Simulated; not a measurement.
**SnTe (NiAs type): Wannier runs under varied settings**

Which of these Wannier inputs for SnTe (NiAs type) end well? Each is run as it stands.

Computed with an electronic-structure code (plane waves, PAW; the settings change from run to run, as each input shows, unless a step's input says otherwise).

**1. The system as given**

It takes space group P6_3/mmc (No. 194, hexagonal). The conventional cell has a = 4.394 Å, b = 4.394 Å, c = 7.870 Å, α = 90.00°, β = 90.00°, γ = 120.00°. Sn (site symmetry -3m) is surrounded by 6 Te at 3.21 Å. Around Te (site symmetry -6m2) lie 6 Sn at 3.21 Å.

As a file:

```xyz
4
Lattice="4.3938 0.0000 0.0000 -2.1969 3.8052 0.0000 0.0000 0.0000 7.8704" Properties=species:S:1:pos:R:3 pbc="T T T"
Sn    0.0000    0.0000    0.0000
Sn    0.0000    0.0000    3.9352
Te    0.0000    2.5368    1.9676
Te    2.1969    1.2684    5.9028
```

Cell and atoms come from an earlier r2SCAN relaxation. No run includes spin-orbit coupling, which matters for Sn, Te.

**2. Try 1**

input.yaml reads:

```yaml
crystal:
  lattice:
    - [4.393840014, 0.0, 0.0]
    - [-2.196920007, 3.8051770723, 0.0]
    - [0.0, 0.0, 7.8704071118]
  atoms:
    - { symbol: Sn, position: [0.0, 0.0, 0.0] }
    - { symbol: Sn, position: [0.0, 0.0, 0.5] }
    - { symbol: Te, position: [0.3333333333, 0.6666666667, 0.25] }
    - { symbol: Te, position: [0.6666666667, 0.3333333333, 0.75] }
kpoints:
  mp_grid: { grid: [6, 6, 4] }
  band_path:
    path:
      - [[0.0, 0.0, 0.0], [0.5, -8.570080194904e-17, -1.80741508191e-19], [0.3333333333333, 0.3333333333333, -3.614830163819e-19], [0.0, 0.0, 0.0], [2.22035473596e-52, 7.934329712148e-36, 0.5], [0.5, -8.57431933562e-17, 0.5], [0.3333333333333, 0.3333333333333, 0.5], [2.22035473596e-52, 7.934329712148e-36, 0.5]]
      - [[0.5, -8.57431933562e-17, 0.5], [0.5, -8.570080194904e-17, -1.80741508191e-19]]
      - [[0.3333333333333, 0.3333333333333, 0.5], [0.3333333333333, 0.3333333333333, -3.614830163819e-19]]
    npoints: 10
hamiltonian:
  xc: pbe
scf:
  occupations: { method: fermi_dirac, width: 0.02 }
  n_extra_bands: 6
output:
  forces: false
  stress: false
  eigenvalues: true
  wannier:
    kmesh: [6, 6, 2]
    projections: [{ species: Te, l: s, shell: 5 }, { species: Te, l: p, shell: 5 }]
    minimise: true
    write_hr: true
    conv_tol: 1.0e-08
    max_iter: 1000
```

The run is started by

```
dft run input.yaml --threads 4 --pin off --max-ram 3686MiB --backend cpu --events-out ev --progress --plain --runs-dir out
```

Output (excerpt; [...] marks lines left out):

```text
Warning: RAYON_NUM_THREADS=4 ignored (pool sized by the plan → 4); use --threads N
scf.n_extra_bands = 6 over 30 filled bands (N_el = 60.0): the run solves 36 bands
[...]
Pseudopotentials: kind: paw
Pseudopotential: Sn, paw, valence charge 14, recommended cutoff 420 eV (normal), Sn.paw
Pseudopotential: Te, paw, valence charge 16, recommended cutoff 420 eV (normal), Te.paw
Functional definition: PBE
[...]
Crystal: 4 atoms, lattice volume = 131.588 Å³
Basis set: ecut = 420 eV, 2589 PW (Γ)
Bands: 36, of which v1, the nominal top of the filled ones, is band 30 counted from 1 (29 counted from 0)
Symmetry: 24 space group operations
Space group: P63/mmc (ITA 194), of the structure as read, at distance tolerance 5.1e-5 Å
k-points: 21 of 144
[...]
SCF iter   1: F=—  HF=-26009.298786 eV  |F-HF|=—  |Δ(HF+E_count)|=         —  Δρ=1.09e-3  dr2=1.36e-3  ethr=1.77e-3  ⟨swp⟩=7.9  Hψ=3325  notcnv=0
[...]
SCF iter   6: F=-26009.297575 eV  HF=-26009.297575 eV  |F-HF|=1.64e-9  |Δ(HF+E_count)|=   3.44e-8  Δρ=1.73e-6  dr2=4.11e-9  ethr=1.28e-10  ⟨swp⟩=5.0  Hψ=2523  notcnv=0
[...]
NSCF: frozen V_eff on 93 k-points
NSCF: frozen V_eff on 18 k-points
the Wannier pass solved 18 of the 72 points of its mesh, and has the states at the others by symmetry: states obtained by the crystal's operations at points that were solved too leave a residual of 2.75e-13 eV (read by the count's bands and the next), within 8.33e-6 eV
NSCF: frozen V_eff on 18 k-points
the Wannier pass solved 18 of the 72 points of its mesh, and has the states at the others by symmetry: states obtained by the crystal's operations at points that were solved too leave a residual of 4.19e-13 eV (read by the count's bands and the next), within 8.33e-6 eV
SCF converged after 6 iterations
Free energy (F): -26009.297575 eV
[...]
E sigma→0 (E₀):  -26009.296930 eV
Entropy (-TS):   -0.001289 eV (-0.322 meV/atom)
Fermi energy:    8.836468 eV
[...]
--- Band table (eV; the first three rows and the last of 21) ---
[...]
Wannier search: line search 1 of at most 1000: gauge-dependent spread (as the search counts it) 5.6028365 Å², largest recent change 9.2e-1 Å² and fall left 1.2e-2 Å² against conv_tol 1.0e-8 Å², 0 stops escaped
```

Wall time 15 s (4 threads of Arm Neoverse N1, shared host); peak memory 0.5 GiB.

wannier.win names the bands that the functions span: 21-22, combinations of 25-31 (counted from 1; 30 are filled by count, though the bands overlap). Combinations are drawn from entangled bands, so such a model needn't follow any one band.

The head of wannier.spreads.toml:

```toml
omega_i_ang2 = 34.744813271639146
omega_d_ang2 = 0.1558904998440085
omega_od_ang2 = 3.2441493447166923
omega_total_ang2 = 38.14485311619985
least_projectability = 0.2650522219559434
b_vectors_match_mmn = true
n_iter = 44
converged = true
rejected_fitted_steps = 1
```

The functions (centres in Å, on-site energies from the highest level of the last filled band):

```
n       x      y      z  spread (Å²)  on-site (eV)  nearest atoms  distance (Å)
1   0.659  2.917  1.968        4.145        -6.025            Te3          0.76
2   1.538  0.888  5.903        4.145        -6.025            Te4          0.76
3   0.000  2.537  1.968        6.636        -3.199            Te3          0.00
4  -0.659  2.917  1.968        4.146        -6.025            Te3          0.76
5   0.000  1.776  1.968        4.145        -6.025            Te3          0.76
6   2.197  1.268  5.903        6.636        -3.199            Te4          0.00
7   2.856  0.888  5.903        4.146        -6.025            Te4          0.76
8   2.197  2.030  5.903        4.146        -6.025            Te4          0.76
```

Along the path each interpolated band stays within 0.01, 0.02, 0.20, 0.08, 0.17, 0.16, 0.14, 0.68 eV of the nearest computed level, from the lowest band up.

The least projectability is 0.27: some state is hardly reached by the trial orbitals.

**3. Try 2**

Edit input.yaml of step 2 so:

```diff
@@ -22,3 +22,3 @@
   occupations: { method: fermi_dirac, width: 0.02 }
-  n_extra_bands: 6
+  n_extra_bands: 16
 output:
@@ -29,3 +29,7 @@
     kmesh: [6, 6, 2]
-    projections: [{ species: Te, l: s, shell: 5 }, { species: Te, l: p, shell: 5 }]
+    projections:
+      - { species: Te, l: s, shell: 5 }
+      - { species: Te, l: p, shell: 5 }
+      - { species: Sn, l: s, shell: 5 }
+      - { species: Sn, l: p, shell: 5 }
     minimise: true
@@ -34 +38,2 @@
     max_iter: 1000
+    disentanglement: { window: [-7.52, 18.48] }
```

The run is started by

```
dft run input.yaml --threads 4 --pin off --max-ram 3686MiB --backend cpu --events-out ev --progress --plain --runs-dir out
```

Output (excerpt; [...] marks lines left out):

```text
Warning: RAYON_NUM_THREADS=4 ignored (pool sized by the plan → 4); use --threads N
scf.n_extra_bands = 16 over 30 filled bands (N_el = 60.0): the run solves 46 bands
[...]
[... 4 set-up lines as earlier in the session ...]
[...]
Crystal: 4 atoms, lattice volume = 131.588 Å³
Basis set: ecut = 420 eV, 2589 PW (Γ)
Bands: 46, of which v1, the nominal top of the filled ones, is band 30 counted from 1 (29 counted from 0)
[... 2 set-up lines as earlier in the session ...]
k-points: 21 of 144
[...]
SCF iter   1: F=—  HF=-26009.299251 eV  |F-HF|=—  |Δ(HF+E_count)|=         —  Δρ=1.10e-3  dr2=1.38e-3  ethr=1.77e-3  ⟨swp⟩=8.3  Hψ=4860  notcnv=0  defer=70
[...]
NSCF: frozen V_eff on 18 k-points
the Wannier pass solved 18 of the 72 points of its mesh, and has the states at the others by symmetry: states obtained by the crystal's operations at points that were solved too leave a residual of 4.67e-13 eV (read by the count's bands and the next), within 8.33e-6 eV
SCF converged after 6 iterations
Free energy (F): -26009.297575 eV
[...]
E sigma→0 (E₀):  -26009.296930 eV
Entropy (-TS):   -0.001289 eV (-0.322 meV/atom)
Fermi energy:    8.836470 eV
[...]
--- Band table (eV; the first three rows and the last of 21) ---
[...]
Wannier search: line search 1 of at most 1000: gauge-dependent spread (as the search counts it) 11.8702498 Å², largest recent change 2.2e0 Å² and fall left 3.8e-3 Å² against conv_tol 1.0e-8 Å², 0 stops escaped
WARN: <dir> 336 periodic images of 336 elements of H(R) lie 4.88e-4 to 1.95e-3 Å beyond their element's nearest image, near the 9.77e-4 Å window within which an element is shared among its images; whether they share it moves the interpolated H(k) by 1.0e-2 eV (Frobenius norm, root mean [...]
```

It took 25 s on 4 threads of Arm Neoverse N1, shared host; peak memory 0.56 GiB.

The windows are typed on the program's own energy scale, on which the last band filled by count tops at 9.49 eV (the bands overlap, so it is not filled everywhere).

The head of wannier.spreads.toml:

```toml
omega_i_ang2 = 24.93610677367451
omega_d_ang2 = 0.0026491958638370154
omega_od_ang2 = 6.084745382395993
omega_total_ang2 = 31.02350135193434
least_projectability = 0.9181101925473575
b_vectors_match_mmn = true
n_iter = 69
converged = true
rejected_fitted_steps = 1
dis_converged = true
dis_n_iter = 127
dis_n_moved = 0
```

The functions (centres in Å, on-site energies from the highest level of the last filled band):

```
 n       x       y       z  spread (Å²)  on-site (eV)  nearest atoms  distance (Å)
 1  -0.520   2.236   1.793        1.624        -4.157            Te3          0.63
 2   1.676   1.569   6.077        1.627        -4.148            Te4          0.63
 3   0.000   2.537   2.510        1.837        -3.411            Te3          0.54
 4   0.520   2.236   1.793        1.624        -4.157            Te3          0.63
 5   0.000   3.138   1.793        1.624        -4.157            Te3          0.63
 6   2.197   1.268   5.361        1.842        -3.400            Te4          0.54
 7   2.717   1.569   6.077        1.627        -4.148            Te4          0.63
 8   2.197   0.667   6.077        1.627        -4.148            Te4          0.63
 9  -0.559   0.322  -0.197        2.168        -1.803            Sn1          0.67
10  -0.558   0.323   4.132        2.165        -1.812            Sn2          0.67
11   0.000   0.000   0.618        2.301        -1.303            Sn1          0.62
12   0.558   0.323  -0.197        2.168        -1.803            Sn1          0.67
13   0.001  -0.645  -0.197        2.168        -1.803            Sn1          0.67
14   0.000   0.000   3.317        2.291        -1.328            Sn2          0.62
15   0.558   0.322   4.132        2.165        -1.812            Sn2          0.67
16   0.000  -0.645   4.132        2.165        -1.812            Sn2          0.67
```


**4. Try 3**

Edit input.yaml of step 3 so:

```diff
@@ -22,3 +22,3 @@
   occupations: { method: fermi_dirac, width: 0.02 }
-  n_extra_bands: 16
+  n_extra_bands: 6
 output:
@@ -28,8 +28,4 @@
   wannier:
-    kmesh: [6, 6, 2]
-    projections:
-      - { species: Te, l: s, shell: 5 }
-      - { species: Te, l: p, shell: 5 }
-      - { species: Sn, l: s, shell: 5 }
-      - { species: Sn, l: p, shell: 5 }
+    kmesh: [4, 4, 4]
+    projections: [{ species: Te, l: s, shell: 5 }, { species: Te, l: p, shell: 5 }]
     minimise: true
@@ -38,2 +34 @@
     max_iter: 1000
-    disentanglement: { window: [-7.52, 18.48] }
```

The run is started by

```
dft run input.yaml --threads 4 --pin off --max-ram 3686MiB --backend cpu --events-out ev --progress --plain --runs-dir out
```

Output:

```text
Warning: RAYON_NUM_THREADS=4 ignored (pool sized by the plan → 4); use --threads N
scf.n_extra_bands = 6 over 30 filled bands (N_el = 60.0): the run solves 36 bands
Engine: dft, aarch64-unknown-linux-gnu
[... 4 set-up lines as earlier in the session ...]
  parameter kappa = 0.804
  parameter beta = 0.06672455060314922
  exchange = pbe_x(kappa = kappa, mu = beta*pi^2/3)
  correlation = pbe_c(beta = beta)
Crystal: 4 atoms, lattice volume = 131.588 Å³
Basis set: ecut = 420 eV, 2589 PW (Γ)
Bands: 36, of which v1, the nominal top of the filled ones, is band 30 counted from 1 (29 counted from 0)
[... 2 set-up lines as earlier in the session ...]
k-points: 21 of 144
Non-local potential: Sn, projectors of the file, l = 0: 2, l = 1: 2, l = 2: 2, l = 3: 2
Non-local potential: Te, projectors of the file, l = 0: 2, l = 1: 2, l = 2: 2, l = 3: 2
PAW form: soft (Blöchl's): semilocal exchange-correlation on the pseudo side does not see the compensation charge
PAW one-centre angular grid: Sn, 590 points (default); XC on 64 Gauss nodes
PAW one-centre angular grid: Te, 590 points (default); XC on 64 Gauss nodes
Initial density: superposition of atomic densities (neutral atoms: chi_scale 0, normalization atom), corrected by the library's trained network
Initial wavefunctions: pseudopotential atomic-orbital guess
Functional: x = pbe(κ = 0.804, μ = 0.2195149727645171), c = pbe(β = 0.06672455060314922)
SCF iter   1: F=—  HF=-26009.298786 eV  |F-HF|=—  |Δ(HF+E_count)|=         —  Δρ=1.09e-3  dr2=1.36e-3  ethr=1.77e-3  ⟨swp⟩=7.9  Hψ=3325  notcnv=0
preconditioner: auto → LDOS  [insulator: Δε(μ)=0.084 eV  Ē_g=7.645 eV  σ=0.020 eV  W_gap=0.75  n_scr=34 (ndim 8)  ℏωp=14.5 eV  f_vac=0.018  D(μ)=0.84/eV (n_scr^D=2)  ε∞_Penn≈4.6  β→1.0]
SCF iter   2: F=—  HF=-26009.297776 eV  |F-HF|=—  |Δ(HF+E_count)|=   1.01e-3  Δρ=5.71e-4  dr2=3.52e-4  ethr=2.27e-6  ⟨swp⟩=2.8  Hψ=1782  notcnv=0  defer=30
SCF iter   3: F=—  HF=-26009.297581 eV  |F-HF|=—  |Δ(HF+E_count)|=   1.95e-4  Δρ=1.43e-4  dr2=2.36e-5  ethr=5.86e-7  ⟨swp⟩=2.0  Hψ=1360  notcnv=0  defer=30
SCF iter   4: F=—  HF=-26009.297574 eV  |F-HF|=—  |Δ(HF+E_count)|=   6.40e-6  Δρ=2.48e-5  dr2=9.87e-7  ethr=3.93e-8  ⟨swp⟩=2.0  Hψ=1146  notcnv=0  defer=30
iter 5 did not close the SCF: its close was put off for the readings that it lacked (scf_convergence_deferred on its scf_iter line)
SCF iter   5: F=-26009.297575 eV  HF=-26009.297575 eV  |F-HF|=8.22e-8  |Δ(HF+E_count)|=   1.33e-7  Δρ=8.42e-6  dr2=7.70e-8  ethr=1.65e-9  ⟨swp⟩=2.0  Hψ=1357  notcnv=0  defer=30
SCF iter   6: F=-26009.297575 eV  HF=-26009.297575 eV  |F-HF|=1.64e-9  |Δ(HF+E_count)|=   3.44e-8  Δρ=1.73e-6  dr2=4.11e-9  ethr=1.28e-10  ⟨swp⟩=5.0  Hψ=2523  notcnv=0
SCF 1 converged in 6 iterations: F = -26009.297575 eV  dr2 = 4.11e-9
NSCF: frozen V_eff on 93 k-points
NSCF: frozen V_eff on 16 k-points
the Wannier pass solved 16 of the 64 points of its mesh, and has the states at the others by symmetry: states obtained by the crystal's operations at points that were solved too leave a residual of 2.25e-13 eV (read by the count's bands and the next), within 6.67e-6 eV
NSCF: frozen V_eff on 16 k-points
the Wannier pass solved 16 of the 64 points of its mesh, and has the states at the others by symmetry: states obtained by the crystal's operations at points that were solved too leave a residual of 2.78e-13 eV (read by the count's bands and the next), within 6.67e-6 eV
SCF converged after 6 iterations
Free energy (F): -26009.297575 eV
Harris-Foulkes:  -26009.297575 eV  (|F-HF|=1.64e-9)
Internal energy: -26009.296286 eV  (E = F + TS)
E sigma→0 (E₀):  -26009.296930 eV
Entropy (-TS):   -0.001289 eV (-0.322 meV/atom)
Fermi energy:    8.836468 eV
--- Per-component energies (eV) ---
  E_band       = -744.702822
  E_kinetic    = 730.334181
  E_local      = -4485.103223  (includes V_loc(G=0)·N_el)
  E_nonlocal   = -686.367373
  E_hartree    = 2778.189558
  E_xc         = -1014.784490
  E_vxc        = -400.865654  (∫ρ·V_xc dr)
  E_paw        = -17590.249019  (= ΣΔE_a)
  E_vpaw       = -1459.074509  (= ΣTr[D̂ρ^β])
  E_aug_tail   = -0.000362  (compensation charges beyond the density's cutoff)
  E_ewald      = -5741.315558
  E_smearing   = -0.001289  (= −TS)
  E_closure    = -0.000000  (closes the sum)
  Σ components = -26009.297575   (vs F -26009.297575, Δ=0.00e0)
--- Band table (eV; the first three rows and the last of 21) ---
  k-point 0: bands = ["-27.9903", "-27.9900", "-27.9847", "-27.9847", "-27.9843", "-27.9843", "-27.9610", "-27.9610", "-27.9609", "-27.9609", "-12.9608", "-12.9528", "-12.9528", "-12.9480", "-12.9480", "-12.9444", "-12.9444", "-12.9364", "-12.9364", "-12.9295", "-3.5112", "-2.4874", "0.6801", "3.8437", "6.4499", "7.1324", "7.1324", "7.5755", "7.5755", "9.0047", "9.7464", "10.6416", "10.6416", "11.1108", "11.1108", "12.6965"]
  k-point 1: bands = ["-27.9903", "-27.9900", "-27.9846", "-27.9846", "-27.9843", "-27.9843", "-27.9609", "-27.9609", "-27.9609", "-27.9609", "-12.9562", "-12.9519", "-12.9519", "-12.9485", "-12.9485", "-12.9435", "-12.9435", "-12.9378", "-12.9378", "-12.9341", "-3.4025", "-2.7028", "1.1080", "3.2300", "6.9086", "7.1962", "7.1962", "7.5107", "7.5107", "8.4665", "10.3265", "10.6501", "10.6501", "10.9785", "10.9785", "12.1173"]
  k-point 2: bands = ["-27.9901", "-27.9901", "-27.9845", "-27.9845", "-27.9845", "-27.9845", "-27.9609", "-27.9609", "-27.9609", "-27.9609", "-12.9500", "-12.9500", "-12.9500", "-12.9500", "-12.9452", "-12.9452", "-12.9409", "-12.9409", "-12.9409", "-12.9409", "-3.0994", "-3.0994", "2.1033", "2.1033", "7.3527", "7.3527", "7.3527", "7.3527", "7.6939", "7.6939", "10.7569", "10.7569", "10.7569", "10.7569", "11.2075", "11.2075"]
  k-point 20: bands = ["-27.9895", "-27.9895", "-27.9847", "-27.9847", "-27.9847", "-27.9847", "-27.9603", "-27.9603", "-27.9602", "-27.9602", "-12.9518", "-12.9518", "-12.9493", "-12.9493", "-12.9410", "-12.9410", "-12.9405", "-12.9405", "-12.9396", "-12.9396", "-2.0463", "-2.0463", "1.4385", "1.4385", "4.3557", "4.3557", "6.6658", "6.6658", "6.8671", "6.8671", "8.8035", "8.8035", "12.2412", "12.2412", "13.9598", "13.9598"]
Wannier search: line search 1 of at most 1000: gauge-dependent spread (as the search counts it) 5.3950039 Å², largest recent change 8.6e-1 Å² and fall left 8.2e-3 Å² against conv_tol 1.0e-8 Å², 0 stops escaped
```

Run time: 14 s. Hardware: 4 threads of Arm Neoverse N1, shared host; peak memory 0.5 GiB.

wannier.win names the bands that the functions span: 21-22, combinations of 25-31 (counted from 1; 30 are filled by count, though the bands overlap). Combinations are drawn from entangled bands, so such a model needn't follow any one band.

The head of wannier.spreads.toml:

```toml
omega_i_ang2 = 34.4399727894787
omega_d_ang2 = 0.14257856409608338
omega_od_ang2 = 3.286377209431766
omega_total_ang2 = 37.86892856300655
least_projectability = 0.26505222195894734
b_vectors_match_mmn = true
n_iter = 35
converged = true
rejected_fitted_steps = 1
```

The functions (centres in Å, on-site energies from the highest level of the last filled band):

```
n       x      y      z  spread (Å²)  on-site (eV)  nearest atoms  distance (Å)
1   0.653  2.914  2.060        4.206        -5.806            Te3          0.76
2   1.544  0.891  5.995        4.206        -5.806            Te4          0.76
3   0.000  2.537  1.686        6.316        -3.837            Te3          0.28
4  -0.653  2.914  2.060        4.206        -5.806            Te3          0.76
5   0.000  1.782  2.060        4.206        -5.806            Te3          0.76
6   2.197  1.268  5.622        6.316        -3.837            Te4          0.28
7   2.850  0.891  5.995        4.206        -5.806            Te4          0.76
8   2.197  2.023  5.995        4.206        -5.806            Te4          0.76
```

Along the path each interpolated band stays within 0.02, 0.01, 0.19, 0.19, 0.13, 0.19, 0.44, 1.00 eV of the nearest computed level, from the lowest band up.


The least projectability is 0.27: some state is hardly reached by the trial orbitals.

**5. How the runs ended**

| try | settings | ended | result | time |
| --- | --- | --- | --- | --- |
| 1 | PBE, 8 functions, 6×6×2 | converged | spread 38.14 Å² | 15 s |
| 2 | PBE, 16 functions, 6×6×2, window -7.52 to 18.48 eV | converged | spread 31.02 Å² | 25 s |
| 3 | PBE, 8 functions, 4×4×4 | converged | spread 37.87 Å² | 14 s |

In words: 3 converged. The mean spread of a function spans 1.94 to 4.77 Å². These values shouldn't be quoted for the material: the settings weren't chosen for accuracy.
